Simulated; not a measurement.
# NaAg2: the cost of one run

All numbers below are computed with an electronic-structure code (DFT PBEsol, plane waves, PAW, scalar-relativistic, no spin polarisation).

## 1. The structure to begin with

The cell holds 6 atoms (Ag4Na2): a = 5.811 Å, b = 5.781 Å, c = 5.769 Å, α = 60.54°, β = 60.34°, γ = 58.93°.

Coordinates:

```
CELL_PARAMETERS angstrom
0.00990 4.06306 4.15437
4.03051 0.01986 4.14441
4.06787 4.09046 -0.01749
ATOMIC_POSITIONS crystal
Ag 0.63471 0.61987 0.64180
Ag 0.12185 0.63542 0.63164
Ag 0.60408 0.64835 0.10052
Ag 0.64424 0.05624 0.67374
Na 0.98367 0.03030 0.95423
Na 0.22676 0.27126 0.23736
```

## 2. Dynamics

The input, input.yaml:

```yaml
crystal:
  lattice:
    - [0.00990348, 4.06306014, 4.15436831]
    - [4.03051102, 0.01986161, 4.14440917]
    - [4.06786717, 4.09045816, -0.01749453]
  atoms:
    - { symbol: Ag, position: [0.634711, 0.61987, 0.641803] }
    - { symbol: Ag, position: [0.121851, 0.635423, 0.631639] }
    - { symbol: Ag, position: [0.604082, 0.648354, 0.100516] }
    - { symbol: Ag, position: [0.644237, 0.056238, 0.67374] }
    - { symbol: Na, position: [0.983667, 0.030296, 0.954232] }
    - { symbol: Na, position: [0.226762, 0.271262, 0.237358] }
kpoints:
  mp_grid: { grid: [3, 3, 3] }
magnetization:
  spin_polarized: false
scf:
  occupations: { method: fermi_dirac, width: 0.1 }
hamiltonian:
  pseudopotentials: { kind: paw }
  xc: pbesol
basis:
  ecutwfc: 420
md:
  timestep: 3.0
  n_steps: 20
  ensemble: nvt_nose_hoover
  temperature: 900.0
  initial_velocities: maxwell_boltzmann
  seed: 409552
```

On the command line:

```bash
dft run input.yaml --threads 2 --pin off --max-ram 2560MiB --backend cpu --events-out ev --progress --plain --runs-dir out
```

Q: Estimate wall time and peak memory on 2 threads of an Arm CPU, shared host.

About 2.2 min, with a peak of 0.52 GiB.
